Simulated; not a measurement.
# NaI (element-swapped structure): how the settings move a single-point run

Aim: see which settings change the result for NaI (element-swapped structure), by how much, and at what cost.

Program: an electronic-structure code. Level of theory: reference: DFT PBE, plane waves, PAW, scalar-relativistic, no spin polarisation. These are calculated values, not measurements.

## (1) The structure to begin with

The structure is cubic, space group Fm-3m (No. 225). Conventional cell: a = 6.432 Å, b = 6.432 Å, c = 6.432 Å, α = 90.00°, β = 90.00°, γ = 90.00°. Na (site symmetry m-3m) is surrounded by 6 I at 3.22 Å. I (site symmetry m-3m) has 6 Na at 3.22 Å as nearest neighbours.

Coordinates:

```
Na I
1.0
     0.00000    3.21577    3.21577
     3.21577    0.00000    3.21577
     3.21577    3.21577    0.00000
Na I
1 1
Cartesian
  0.0000 0.0000 0.0000
  3.2158 3.2158 3.2158
```

## (2) Baseline

Contents of input.yaml:

```yaml
crystal:
  lattice:
    - [0.0, 3.215768, 3.215768]
    - [3.215768, 0.0, 3.215768]
    - [3.215768, 3.215768, 0.0]
  atoms:
    - { symbol: Na, position: [0.0, 0.0, 0.0] }
    - { symbol: I, position: [0.5, 0.5, 0.5] }
  symmetry: { tolerance: 0.0003 }
kpoints:
  mp_grid: { grid: [5, 5, 5], shift: [0, 0, 0] }
magnetization:
  spin_polarized: false
scf:
  occupations: { method: fermi_dirac }
hamiltonian:
  pseudopotentials: { kind: paw }
  xc: pbe
basis:
  ecutwfc: 420
output:
  forces: true
  stress: true
  eigenvalues: true
```

The run is started by

```bash
> dft run input.yaml --threads 1 --pin off --max-ram 2560MiB --backend cpu --events-out ev --progress --plain --runs-dir out
```

## (3) Variant: scf.algorithm density_mixing

Edit input.yaml of step 2 so:

```diff
@@ -15,2 +15,3 @@
   occupations: { method: fermi_dirac }
+  algorithm: density_mixing
 hamiltonian:
```

## (4) Changing settings: occupations.method tetrahedron, chi_scale 0.3, pseudopotentials.kind nc, pseudopotentials.accuracy standard

Edit input.yaml of step 2 so:

```diff
@@ -14,5 +14,6 @@
 scf:
-  occupations: { method: fermi_dirac }
+  occupations: { method: tetrahedron }
+  initial_density: { chi_scale: 0.3 }
 hamiltonian:
-  pseudopotentials: { kind: paw }
+  pseudopotentials: { kind: nc, accuracy: standard }
   xc: pbe
```

## (5) Changing settings: occupations.width 0.001, mixing.algorithm broyden, mixing.beta 0.05, mixing.ndim 4

Edit input.yaml of step 2 so:

```diff
@@ -14,3 +14,4 @@
 scf:
-  occupations: { method: fermi_dirac }
+  occupations: { method: fermi_dirac, width: 0.001 }
+  mixing: { algorithm: broyden, beta: 0.05, ndim: 4 }
 hamiltonian:
```

## (6) A run with other settings

Edit input.yaml of step 2 so:

```diff
@@ -14,3 +14,4 @@
 scf:
-  occupations: { method: fermi_dirac }
+  occupations: { method: tetrahedron }
+  mixing: { preconditioner: ldos }
 hamiltonian:
```

(Steps that only read results are left out.)

**Question.** What will these runs give? Wanted: for each run, ending; energy change; pressure; gap; force.

The runs gave:

```csv
run,ending,energy change,pressure (GPa),gap (eV),force (eV/Å),cycles,time
reference,converged,0,0.8,3.70,0.00,7,0.98 s
1: scf.algorithm density_mixing,converged,0.0 meV/atom,0.8,3.70,0.00,7,1 s
"2: occupations.method tetrahedron, chi_scale 0.3, pseudopotentials.kind nc, pseudopotentials.accuracy standard",converged,not comparable,1.1,3.42,0.00,7,0.66 s
"3: occupations.width 0.001, mixing.algorithm broyden, mixing.beta 0.05, mixing.ndim 4",converged,0.0 meV/atom (σ→0),0.8,3.70,0.00,8,1.3 s
"4: occupations.method tetrahedron, preconditioner ldos",refused,-,-,-,-,-,0.02 s
```

Residual by cycle in the longest SCF loop of each run; runs are numbered as in the table. The quantity is the density residual dr2, in eV.

```csv
cycle,reference,run 1,run 2,run 3
1,4.5e-4,4.5e-4,9.16,4.5e-4
2,1.0e-3,1.0e-3,0.939,1.5e-4
3,3.6e-4,3.6e-4,0.0964,1.4e-4
4,4.6e-5,4.6e-5,1.6e-4,1.7e-5
5,1.3e-6,1.3e-6,1.7e-5,1.6e-5
6,1.8e-7,1.8e-7,2.5e-7,1.5e-6
7,7.5e-8,7.5e-8,4.6e-9,1.3e-6
8,-,-,-,6.8e-8
```

What this shows: Of the converged runs whose energies compare with the reference's, none moves it noticeably. Run 2 ran under the cutoff that the potentials recommend, as the log warns, so basis error is mixed into its values, and swamps them where the cutoff is far short. The gap of the reference lacks spin-orbit coupling, though the cell holds I. 1 of the 4 altered inputs did not end normally.

Caveats on the reference run: the structure is made up and not relaxed.

These are semilocal Kohn-Sham gaps, which aren't the measured quantity. Such gaps usually fall short of the measured ones; spin-orbit coupling, left out here, narrows gaps with I, so the two errors partly cancel.

Run times: 4 of the runs behind this (inputs of 2 atoms) took 0.66 to 1.3 s of wall time each, on one thread (processor not recorded). The program was a development build.
